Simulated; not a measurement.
**CBrCuO: levels of theory**

Aim: for CBrCuO, compare levels of theory; the runs are relaxing the atoms and harmonic vibrations.

Program: an electronic-structure code. Level of theory: DFT PBE, Gaussian basis def2-SVP, and further levels as typed in the inputs. These are calculated values, not measurements.

1 further run of the same task is left out (it didn't finish). Runs told in other sessions of the task aren't counted.

## (1) The system as given

Bond lengths: O1–C2 1.130 Å, C2–Cu3 1.780 Å, Cu3–Br4 2.180 Å. Angles: O1–C2–Cu3 180.0°, C2–Cu3–Br4 180.0°.

Structure file:

```xyz
4

O     0.0000    0.0000    0.0000
C     0.0000    0.0000    1.1300
Cu    0.0000    0.0000    2.9100
Br    0.0000    0.0000    5.0900
```

## (2) Relaxing the atoms: CBrCuO

The input, input.yaml:

```yaml
relax:
  f_tol: 0.001
  max_steps: 200
crystal:
  periodic: [false, false, false]
  atoms:
    - { symbol: O, position_ang: [0.0, 0.0, 0.0] }
    - { symbol: C, position_ang: [0.0, 0.0, 1.13] }
    - { symbol: Cu, position_ang: [0.0, 0.0, 2.91] }
    - { symbol: Br, position_ang: [0.0, 0.0, 5.09] }
basis:
  gaussian: { orbitals: def2-SVP }
hamiltonian:
  xc: pbe
```

On the command line:

```console
$ dft run input.yaml --threads 8 --pin off --max-ram 12288MiB --backend cpu --events-out ev --progress --plain --runs-dir out
```

Output, shortened:

```text
Warning: RAYON_NUM_THREADS=8 ignored (pool sized by the plan → 8); use --threads N
[...]
Functional definition: PBE
[...]
1030 factors; their error is unknown
[...]
mean field -117735.43081898 eV, -4326.6972786564 hartree, gradient 5.8e-5 eV, S^2 0.000000; 0 other end points of the search recorded, 0 dependent functions left out
[...]
reference -117735.43086473 eV, -4326.6972803377 hartree; 39, 39 occupied and 52, 52 virtual orbitals, 1030 factors
relax step   1: F+E_penalty+E_count = -117735.43081898 eV  Δ(F+E_penalty+E_count) = +0.000e0 eV  max|allowed force component| = 2.307e0 eV/Å  Δτ_max = 0.0000 Å  (30 SCF iters, accepted)
[...]
relax step   4: F+E_penalty+E_count = -117735.46213025 eV  Δ(F+E_penalty+E_count) = -1.132e-4 eV  max|allowed force component| = 1.630e-2 eV/Å  Δτ_max = 0.0020 Å  (34 SCF iters, accepted)
[...]
relax step   5: F+E_penalty+E_count = -117735.46213493 eV  Δ(F+E_penalty+E_count) = -4.686e-6 eV  max|allowed force component| = 2.075e-4 eV/Å  Δτ_max = 0.0004 Å  (22 SCF iters, accepted)
1030 factors; their error is unknown
[...]
mean field -117735.46213493 eV, -4326.6984294962 hartree, gradient 2.9e-5 eV, S^2 0.000000; 1 other end points of the search recorded, 0 dependent functions left out
[...]
reference -117735.46218115 eV, -4326.6984311947 hartree; 39, 39 occupied and 52, 52 virtual orbitals, 1030 factors
Total energy: -117735.46218115 eV, -4326.6984311947 hartree
Atom 0 at    -0.000000     0.000000    -0.028818 Å, force    -0.000000    -0.000000     0.000108 eV/Å
Atom 1 at    -0.000000    -0.000000     1.120110 Å, force     0.000000     0.000000    -0.000180 eV/Å
Atom 2 at     0.000000    -0.000000     2.911935 Å, force     0.000000    -0.000000     0.000207 eV/Å
Atom 3 at    -0.000000     0.000000     5.126773 Å, force    -0.000000     0.000000    -0.000136 eV/Å
Dipole moment:     0.000000     0.000000    -0.769028 e Å
```

Run time: 4.9 s. Hardware: 8 threads of Arm Neoverse V1, shared host; peak memory 0.16 GiB.

Step by step:

| step | E - E(step 1) (eV) | largest force component (eV/Å) |
| --- | --- | --- |
| 1 | 0.0000 | 2.3072 |
| 2 | -0.0306 | 0.1017 |
| 3 | -0.0312 | 0.0748 |
| 4 | -0.0313 | 0.0163 |
| 5 | -0.0313 | 0.0002 |

Step 1 is the start.

Before: Bond lengths: O1–C2 1.130 Å, C2–Cu3 1.780 Å, Cu3–Br4 2.180 Å. Angles: O1–C2–Cu3 180.0°, C2–Cu3–Br4 180.0°.

After: Bond lengths: O1–C2 1.149 Å, C2–Cu3 1.792 Å, Cu3–Br4 2.215 Å. Angles: O1–C2–Cu3 180.0°, C2–Cu3–Br4 180.0°.

## (3) Harmonic vibrations

It takes the final geometry of step 2.

The input, input.yaml:

```yaml
crystal:
  periodic: [false, false, false]
  atoms:
    - { symbol: O, position_ang: [0.0, 0.0, -0.02881801] }
    - { symbol: C, position_ang: [0.0, 0.0, 1.12010981] }
    - { symbol: Cu, position_ang: [0.0, 0.0, 2.9119351] }
    - { symbol: Br, position_ang: [0.0, 0.0, 5.1267731] }
basis:
  gaussian: { orbitals: def2-SVP }
hamiltonian:
  xc: pbe
phonons: {}
```

On the command line:

```console
$ dft run input.yaml --threads 8 --pin off --max-ram 12288MiB --backend cpu --events-out ev --progress --plain --runs-dir out
```

Output, shortened:

```text
Warning: RAYON_NUM_THREADS=8 ignored (pool sized by the plan → 8); use --threads N
[...]
Functional definition: PBE
[...]
1030 factors; their error is unknown
[...]
mean field -117735.46213493 eV, -4326.6984294962 hartree, gradient 3.5e-5 eV, S^2 0.000000; 0 other end points of the search recorded, 0 dependent functions left out
[...]
reference -117735.46218115 eV, -4326.6984311947 hartree; 39, 39 occupied and 52, 52 virtual orbitals, 1030 factors
[...]
1030 factors; their error is unknown
mean field -117735.46213117 eV, -4326.6984293580 hartree, gradient 1.6e-6 eV, S^2 0.000000; 0 other end points of the search recorded, 0 dependent functions left out
[...]
reference -117735.46217739 eV, -4326.6984310565 hartree; 39, 39 occupied and 52, 52 virtual orbitals, 1030 factors
[...]
1030 factors; their error is unknown
[...]
reference -117735.46214003 eV, -4326.6984296834 hartree; 39, 39 occupied and 52, 52 virtual orbitals, 1030 factors
[...]
1030 factors; their error is unknown
mean field -117735.46209420 eV, -4326.6984279994 hartree, gradient 9.3e-7 eV, S^2 0.000000; 0 other end points of the search recorded, 0 dependent functions left out
[...]
reference -117735.46214043 eV, -4326.6984296983 hartree; 39, 39 occupied and 52, 52 virtual orbitals, 1030 factors
Total energy: -117735.46218115 eV, -4326.6984311947 hartree
Atom 0 at     0.000000     0.000000    -0.028818 Å, force    -0.000000    -0.000000     0.000110 eV/Å
Atom 1 at     0.000000     0.000000     1.120110 Å, force     0.000000     0.000000    -0.000183 eV/Å
Atom 2 at     0.000000     0.000000     2.911935 Å, force     0.000000    -0.000000     0.000208 eV/Å
Atom 3 at     0.000000     0.000000     5.126773 Å, force    -0.000000     0.000000    -0.000136 eV/Å
Dipole moment:    -0.000000    -0.000000    -0.769029 e Å
Vibrations: 65.61 65.61 274.70 365.34 365.34 481.61 2134.95 cm⁻¹, zero-point energy 0.232666 eV
```

Wall time 13 s (8 threads of Arm Neoverse V1, shared host); peak memory 0.16 GiB.

Harmonic frequencies from the force constants, with rigid motions projected out (i: imaginary):

```
mode  cm⁻¹
   1    66
   2    66
   3   276
   4   366
   5   366
   6   483
   7  2136
```

## (4) Relaxing the atoms: Hartree-Fock, Gaussian basis def2-TZVPP

The input, input.yaml:

```yaml
relax:
  f_tol: 0.001
  max_steps: 200
crystal:
  periodic: [false, false, false]
  atoms:
    - { symbol: O, position_ang: [0.0, 0.0, 0.0] }
    - { symbol: C, position_ang: [0.0, 0.0, 1.13] }
    - { symbol: Cu, position_ang: [0.0, 0.0, 2.91] }
    - { symbol: Br, position_ang: [0.0, 0.0, 5.09] }
basis:
  gaussian: { orbitals: def2-TZVPP }
hamiltonian:
  xc: hf
```

On the command line:

```console
$ dft run input.yaml --threads 8 --pin off --max-ram 12288MiB --backend cpu --events-out ev --progress --plain --runs-dir out
```

Output, shortened:

```text
Warning: RAYON_NUM_THREADS=8 ignored (pool sized by the plan → 8); use --threads N
[...]
Functional definition: HF
[...]
1308 factors; integrals over basis functions are off by at most 5.0e-4 eV
[...]
mean field -117667.47340779 eV, -4324.1998898581 hartree, gradient 2.4e-5 eV, S^2 0.000000; 0 other end points of the search recorded, 0 dependent functions left out
[...]
reference -117667.47340779 eV, -4324.1998898581 hartree; 39, 39 occupied and 135, 135 virtual orbitals, 1308 factors
relax step   1: F+E_penalty+E_count = -117667.47340779 eV  Δ(F+E_penalty+E_count) = +0.000e0 eV  max|allowed force component| = 7.291e0 eV/Å  Δτ_max = 0.0000 Å  (52 SCF iters, accepted)
[...]
relax step   6: F+E_penalty+E_count = -117667.93279234 eV  Δ(F+E_penalty+E_count) = -4.597e-5 eV  max|allowed force component| = 1.545e-3 eV/Å  Δτ_max = 0.0025 Å  (51 SCF iters, accepted)
[...]
relax step   7: F+E_penalty+E_count = -117667.93279239 eV  Δ(F+E_penalty+E_count) = -4.628e-8 eV  max|allowed force component| = 2.070e-4 eV/Å  Δτ_max = 0.0001 Å  (50 SCF iters, accepted)
1308 factors; integrals over basis functions are off by at most 5.4e-4 eV
[...]
mean field -117667.93279239 eV, -4324.2167719307 hartree, gradient 1.9e-5 eV, S^2 0.000000; 1 other end points of the search recorded, 0 dependent functions left out
[...]
reference -117667.93279239 eV, -4324.2167719307 hartree; 39, 39 occupied and 135, 135 virtual orbitals, 1308 factors
Total energy: -117667.93279239 eV, -4324.2167719307 hartree
Atom 0 at     0.000000     0.000000    -0.151860 Å, force     0.000000    -0.000000     0.000206 eV/Å
Atom 1 at    -0.000000    -0.000000     0.943559 Å, force    -0.000000     0.000000    -0.000207 eV/Å
Atom 2 at    -0.000000    -0.000000     3.020790 Å, force     0.000000     0.000000    -0.000015 eV/Å
Atom 3 at     0.000000     0.000000     5.317511 Å, force    -0.000000     0.000000     0.000016 eV/Å
Dipole moment:     0.000000    -0.000000    -1.584567 e Å
```

Wall time 18 s (8 threads of Arm Neoverse V1, shared host); peak memory 0.48 GiB.

Step by step:

| step | energy from step 1 (eV) | largest force component (eV/Å) |
| --- | --- | --- |
| 1 | 0.0000 | 7.2911 |
| 2 | -0.2770 | 1.4753 |
| 3 | -0.4287 | 0.5797 |
| 4 | -0.4567 | 0.1519 |
| 5 | -0.4593 | 0.0183 |
| 6 | -0.4594 | 0.0015 |
| 7 | -0.4594 | 0.0002 |

Step 1 is the start.

Before: Bond lengths: O1–C2 1.130 Å, C2–Cu3 1.780 Å, Cu3–Br4 2.180 Å. Angles: O1–C2–Cu3 180.0°, C2–Cu3–Br4 180.0°.

After: Bond lengths: O1–C2 1.095 Å, C2–Cu3 2.077 Å, Cu3–Br4 2.297 Å. Angles: O1–C2–Cu3 180.0°, C2–Cu3–Br4 180.0°.

## (5) Harmonic vibrations

It takes the final geometry of step 4.

The input, input.yaml:

```yaml
crystal:
  periodic: [false, false, false]
  atoms:
    - { symbol: O, position_ang: [0.0, 0.0, -0.15185993] }
    - { symbol: C, position_ang: [0.0, 0.0, 0.94355874] }
    - { symbol: Cu, position_ang: [0.0, 0.0, 3.02079006] }
    - { symbol: Br, position_ang: [0.0, 0.0, 5.31751113] }
basis:
  gaussian: { orbitals: def2-TZVPP }
hamiltonian:
  xc: hf
phonons: {}
```

On the command line:

```console
$ dft run input.yaml --threads 8 --pin off --max-ram 12288MiB --backend cpu --events-out ev --progress --plain --runs-dir out
```

Output, shortened:

```text
Warning: RAYON_NUM_THREADS=8 ignored (pool sized by the plan → 8); use --threads N
[...]
Functional definition: HF
[...]
1304 factors; integrals over basis functions are off by at most 4.6e-4 eV
[...]
mean field -117667.93280800 eV, -4324.2167725047 hartree, gradient 2.5e-5 eV, S^2 0.000000; 0 other end points of the search recorded, 0 dependent functions left out
[...]
reference -117667.93280800 eV, -4324.2167725047 hartree; 39, 39 occupied and 135, 135 virtual orbitals, 1304 factors
[...]
1304 factors; integrals over basis functions are off by at most 4.6e-4 eV
mean field -117667.93280518 eV, -4324.2167724010 hartree, gradient 2.4e-6 eV, S^2 0.000000; 0 other end points of the search recorded, 0 dependent functions left out
[...]
reference -117667.93280518 eV, -4324.2167724010 hartree; 39, 39 occupied and 135, 135 virtual orbitals, 1304 factors
[...]
reference -117667.93277847 eV, -4324.2167714195 hartree; 39, 39 occupied and 135, 135 virtual orbitals, 1304 factors
[...]
1304 factors; integrals over basis functions are off by at most 4.6e-4 eV
mean field -117667.93277821 eV, -4324.2167714098 hartree, gradient 2.4e-6 eV, S^2 0.000000; 0 other end points of the search recorded, 0 dependent functions left out
[...]
reference -117667.93277821 eV, -4324.2167714098 hartree; 39, 39 occupied and 135, 135 virtual orbitals, 1304 factors
Total energy: -117667.93280800 eV, -4324.2167725047 hartree
Atom 0 at     0.000000     0.000000    -0.151860 Å, force    -0.000000    -0.000000     0.000197 eV/Å
Atom 1 at     0.000000     0.000000     0.943559 Å, force     0.000000     0.000000    -0.000220 eV/Å
Atom 2 at     0.000000     0.000000     3.020790 Å, force    -0.000000     0.000000     0.000012 eV/Å
Atom 3 at     0.000000     0.000000     5.317511 Å, force     0.000000    -0.000000     0.000012 eV/Å
Dipole moment:    -0.000000    -0.000000    -1.584567 e Å
Vibrations: 46.54 46.54 182.34 273.28 273.28 302.86 2500.35 cm⁻¹, zero-point energy 0.224733 eV
```

Wall time 43 s (8 threads of Arm Neoverse V1, shared host); peak memory 0.48 GiB.

Harmonic frequencies from the force constants, with rigid motions projected out (i: imaginary):

```
mode  cm⁻¹
   1    47
   2    47
   3   183
   4   273
   5   273
   6   304
   7  2501
```

## (6) Relaxing the atoms: PBE, Gaussian basis def2-TZVPP

The input, input.yaml:

```yaml
relax:
  f_tol: 0.001
  max_steps: 200
crystal:
  periodic: [false, false, false]
  atoms:
    - { symbol: O, position_ang: [0.0, 0.0, 0.0] }
    - { symbol: C, position_ang: [0.0, 0.0, 1.13] }
    - { symbol: Cu, position_ang: [0.0, 0.0, 2.91] }
    - { symbol: Br, position_ang: [0.0, 0.0, 5.09] }
basis:
  gaussian: { orbitals: def2-TZVPP }
hamiltonian:
  xc: pbe
```

On the command line:

```console
$ dft run input.yaml --threads 8 --pin off --max-ram 12288MiB --backend cpu --events-out ev --progress --plain --runs-dir out
```

Output, shortened:

```text
Warning: RAYON_NUM_THREADS=8 ignored (pool sized by the plan → 8); use --threads N
[...]
Functional definition: PBE
[...]
1212 factors; their error is unknown
[...]
mean field -117754.52164319 eV, -4327.3988535059 hartree, gradient 5.9e-5 eV, S^2 0.000000; 0 other end points of the search recorded, 0 dependent functions left out
[...]
reference -117754.52168487 eV, -4327.3988550374 hartree; 39, 39 occupied and 135, 135 virtual orbitals, 1212 factors
relax step   1: F+E_penalty+E_count = -117754.52164319 eV  Δ(F+E_penalty+E_count) = +0.000e0 eV  max|allowed force component| = 1.553e0 eV/Å  Δτ_max = 0.0000 Å  (32 SCF iters, accepted)
[...]
relax step   4: F+E_penalty+E_count = -117754.53727705 eV  Δ(F+E_penalty+E_count) = -7.535e-5 eV  max|allowed force component| = 1.251e-2 eV/Å  Δτ_max = 0.0015 Å  (35 SCF iters, accepted)
[...]
relax step   5: F+E_penalty+E_count = -117754.53727895 eV  Δ(F+E_penalty+E_count) = -1.900e-6 eV  max|allowed force component| = 1.190e-4 eV/Å  Δτ_max = 0.0002 Å  (22 SCF iters, accepted)
1212 factors; their error is unknown
[...]
mean field -117754.53727895 eV, -4327.3994281092 hartree, gradient 2.7e-5 eV, S^2 0.000000; 1 other end points of the search recorded, 0 dependent functions left out
[...]
reference -117754.53732059 eV, -4327.3994296397 hartree; 39, 39 occupied and 135, 135 virtual orbitals, 1212 factors
Total energy: -117754.53732059 eV, -4327.3994296397 hartree
Atom 0 at    -0.000000    -0.000000    -0.021648 Å, force     0.000000    -0.000000     0.000091 eV/Å
Atom 1 at    -0.000000     0.000000     1.121559 Å, force    -0.000000     0.000000    -0.000119 eV/Å
Atom 2 at     0.000000     0.000000     2.912632 Å, force    -0.000000    -0.000000     0.000109 eV/Å
Atom 3 at    -0.000000    -0.000000     5.117457 Å, force     0.000000     0.000000    -0.000081 eV/Å
Dipole moment:    -0.000000    -0.000000    -0.755651 e Å
```

It took 7.7 s on 8 threads of Arm Neoverse V1, shared host; peak memory 0.26 GiB.

The steps of the relaxation:

```csv
step,energy from step 1 (eV),largest force component (eV/Å)
1,0.0000,1.5534
2,-0.0151,0.0790
3,-0.0156,0.0644
4,-0.0156,0.0125
5,-0.0156,0.0001
```

Step 1 is the start.

Before: Bond lengths: O1–C2 1.130 Å, C2–Cu3 1.780 Å, Cu3–Br4 2.180 Å. Angles: O1–C2–Cu3 180.0°, C2–Cu3–Br4 180.0°.

After: Bond lengths: O1–C2 1.143 Å, C2–Cu3 1.791 Å, Cu3–Br4 2.205 Å. Angles: O1–C2–Cu3 180.0°, C2–Cu3–Br4 180.0°.

## (7) Harmonic vibrations

It takes the final geometry of step 6.

The input, input.yaml:

```yaml
crystal:
  periodic: [false, false, false]
  atoms:
    - { symbol: O, position_ang: [0.0, 0.0, -0.02164775] }
    - { symbol: C, position_ang: [0.0, 0.0, 1.12155891] }
    - { symbol: Cu, position_ang: [0.0, 0.0, 2.91263165] }
    - { symbol: Br, position_ang: [0.0, 0.0, 5.1174572] }
basis:
  gaussian: { orbitals: def2-TZVPP }
hamiltonian:
  xc: pbe
phonons: {}
```

On the command line:

```console
$ dft run input.yaml --threads 8 --pin off --max-ram 12288MiB --backend cpu --events-out ev --progress --plain --runs-dir out
```

Output, shortened:

```text
Warning: RAYON_NUM_THREADS=8 ignored (pool sized by the plan → 8); use --threads N
[...]
Functional definition: PBE
[...]
1212 factors; their error is unknown
[...]
mean field -117754.53727895 eV, -4327.3994281092 hartree, gradient 8.5e-5 eV, S^2 0.000000; 0 other end points of the search recorded, 0 dependent functions left out
[...]
reference -117754.53732059 eV, -4327.3994296397 hartree; 39, 39 occupied and 135, 135 virtual orbitals, 1212 factors
[...]
1212 factors; their error is unknown
mean field -117754.53727493 eV, -4327.3994279614 hartree, gradient 1.6e-6 eV, S^2 0.000000; 0 other end points of the search recorded, 0 dependent functions left out
[...]
reference -117754.53731657 eV, -4327.3994294918 hartree; 39, 39 occupied and 135, 135 virtual orbitals, 1212 factors
[...]
1212 factors; their error is unknown
[...]
reference -117754.53727983 eV, -4327.3994281415 hartree; 39, 39 occupied and 135, 135 virtual orbitals, 1212 factors
[...]
1212 factors; their error is unknown
mean field -117754.53723837 eV, -4327.3994266182 hartree, gradient 1.5e-6 eV, S^2 0.000000; 0 other end points of the search recorded, 0 dependent functions left out
[...]
reference -117754.53728002 eV, -4327.3994281486 hartree; 39, 39 occupied and 135, 135 virtual orbitals, 1212 factors
Total energy: -117754.53732059 eV, -4327.3994296397 hartree
Atom 0 at     0.000000     0.000000    -0.021648 Å, force     0.000000    -0.000000     0.000092 eV/Å
Atom 1 at     0.000000     0.000000     1.121559 Å, force    -0.000000     0.000000    -0.000120 eV/Å
Atom 2 at     0.000000     0.000000     2.912632 Å, force    -0.000000    -0.000000     0.000110 eV/Å
Atom 3 at     0.000000     0.000000     5.117457 Å, force     0.000000    -0.000000    -0.000082 eV/Å
Dipole moment:    -0.000000    -0.000000    -0.755651 e Å
Vibrations: 65.23 65.23 275.31 374.86 374.86 491.94 2109.85 cm⁻¹, zero-point energy 0.232922 eV
```

It took 22 s on 8 threads of Arm Neoverse V1, shared host; peak memory 0.27 GiB.

Harmonic frequencies from the force constants, with rigid motions projected out (i: imaginary):

```
mode  cm⁻¹
   1    65
   2    65
   3   276
   4   375
   5   375
   6   493
   7  2111
```

## (8) Relaxing the atoms: r2SCAN, Gaussian basis def2-TZVPP

The input, input.yaml:

```yaml
relax:
  f_tol: 0.001
  max_steps: 200
crystal:
  periodic: [false, false, false]
  atoms:
    - { symbol: O, position_ang: [0.0, 0.0, 0.0] }
    - { symbol: C, position_ang: [0.0, 0.0, 1.13] }
    - { symbol: Cu, position_ang: [0.0, 0.0, 2.91] }
    - { symbol: Br, position_ang: [0.0, 0.0, 5.09] }
basis:
  gaussian: { orbitals: def2-TZVPP }
hamiltonian:
  xc: r2scan
```

On the command line:

```console
$ dft run input.yaml --threads 8 --pin off --max-ram 12288MiB --backend cpu --events-out ev --progress --plain --runs-dir out
```

Output, shortened:

```text
Warning: RAYON_NUM_THREADS=8 ignored (pool sized by the plan → 8); use --threads N
[...]
Functional definition: r2SCAN
[...]
1212 factors; their error is unknown
[...]
mean field -117772.65051933 eV, -4328.0650774156 hartree, gradient 4.4e-5 eV, S^2 0.000000; 0 other end points of the search recorded, 0 dependent functions left out
[...]
reference -117772.65053226 eV, -4328.0650778907 hartree; 39, 39 occupied and 135, 135 virtual orbitals, 1212 factors
relax step   1: F+E_penalty+E_count = -117772.65051933 eV  Δ(F+E_penalty+E_count) = +0.000e0 eV  max|allowed force component| = 4.554e-1 eV/Å  Δτ_max = 0.0000 Å  (32 SCF iters, accepted)
[...]
relax step   4: F+E_penalty+E_count = -117772.65236584 eV  Δ(F+E_penalty+E_count) = -6.167e-6 eV  max|allowed force component| = 1.796e-3 eV/Å  Δτ_max = 0.0005 Å  (24 SCF iters, accepted)
[...]
relax step   5: F+E_penalty+E_count = -117772.65236589 eV  Δ(F+E_penalty+E_count) = -5.128e-8 eV  max|allowed force component| = 4.648e-6 eV/Å  Δτ_max = 0.0000 Å  (22 SCF iters, accepted)
1212 factors; their error is unknown
[...]
mean field -117772.65236589 eV, -4328.0651452754 hartree, gradient 9.6e-6 eV, S^2 0.000000; 1 other end points of the search recorded, 0 dependent functions left out
[...]
reference -117772.65237881 eV, -4328.0651457505 hartree; 39, 39 occupied and 135, 135 virtual orbitals, 1212 factors
Total energy: -117772.65237881 eV, -4328.0651457505 hartree
Atom 0 at    -0.000000     0.000000    -0.004923 Å, force     0.000000    -0.000000    -0.000000 eV/Å
Atom 1 at     0.000000    -0.000000     1.128807 Å, force     0.000000     0.000000     0.000003 eV/Å
Atom 2 at     0.000000    -0.000000     2.907000 Å, force    -0.000000    -0.000000    -0.000005 eV/Å
Atom 3 at    -0.000000     0.000000     5.099116 Å, force     0.000000     0.000000     0.000002 eV/Å
Dipole moment:     0.000000    -0.000000    -0.802738 e Å
```

Run time: 15 s. Hardware: 8 threads of Arm Neoverse V1, shared host; peak memory 0.29 GiB.

The steps of the relaxation:

```
step  energy from step 1 (eV)  largest force component (eV/Å)
   1                   0.0000                          0.4554
   2                  -0.0018                          0.0621
   3                  -0.0018                          0.0152
   4                  -0.0018                          0.0018
   5                  -0.0018                          0.0000
```

Step 1 is the start.

Before: Bond lengths: O1–C2 1.130 Å, C2–Cu3 1.780 Å, Cu3–Br4 2.180 Å. Angles: O1–C2–Cu3 180.0°, C2–Cu3–Br4 180.0°.

After: Bond lengths: O1–C2 1.134 Å, C2–Cu3 1.778 Å, Cu3–Br4 2.192 Å. Angles: O1–C2–Cu3 180.0°, C2–Cu3–Br4 180.0°.

[end of part 1 of 2]
